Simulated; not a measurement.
# The first electron to leave Rg

One table from this session's results is given with a row withheld; the runs are named, their logs left out.

Program: a radial shooting solver on a logarithmic mesh, Libxc functionals. Level of theory: Dirac Kohn-Sham, relativistic LDA (MacDonald-Vosko exchange, VWN5 correlation), spin-unpolarised, spherical densities, finite nucleus. These are calculated values, not measurements, unless marked.

5 further runs of the same task are left out: 5 set aside as unsound or not needed.

**What is computed**

- element: roentgenium (Z = 111)
- charge: 0
- electrons: 111
- configuration: [Rn] 5f14 6d(3/2: 4, 5/2: 5) 7s2
- nuclear rms radius: 6.0522 fm

A shell typed twice in an input gives the lower j, then the higher j.

The first run:

Input:

```text
Z 111
configuration [Rn] 5f14 6d4 6d5 7s2
relativity Dirac
functional lda_x_rel,vwn5
spin unpolarised
j_filling energy
nucleus finite rms 6.0522 fm
c 137.035999084
```

Steps of the session up to this table: The parent, Rg.

One of the session's tables, all rows but one given; the rest of the session is left out.

It belongs to the step «The parent, Rg». Sizes of the orbitals, from the radial functions (bohr):

| level | <r> | outermost maximum (interpolated) | 90 % within | nodes |
| --- | --- | --- | --- | --- |
| 6s1/2 | 0.9570 | 0.897 | 1.35 | 5 |
| 6p1/2 | 1.025 | 0.944 | 1.46 | 4 |
| 5f5/2 | 0.7229 | 0.621 | 1.09 | 1 |
| 5f7/2 | 0.7406 | 0.634 | 1.12 | 1 |
| 6p3/2 | 1.265 | 1.14 | 1.81 | 4 |
| 6d3/2 | ? | ? | ? | ? |
| 7s1/2 | 2.547 | 2.15 | 3.75 | 6 |
| 6d5/2 | 1.900 | 1.48 | 2.94 | 3 |

**Question.** Estimate the row for 6d3/2.

The run gave: <r>: 1.733; outermost maximum (interpolated): 1.39; 90 % within: 2.65; nodes: 3. In the column «<r>» it lies between 6p3/2 (1.265) and 6d5/2 (1.900).

Time and hardware: 6 timed runs behind this took 0.17 to 0.19 s of wall time each (median 0.18 s), on one thread (processor not recorded).
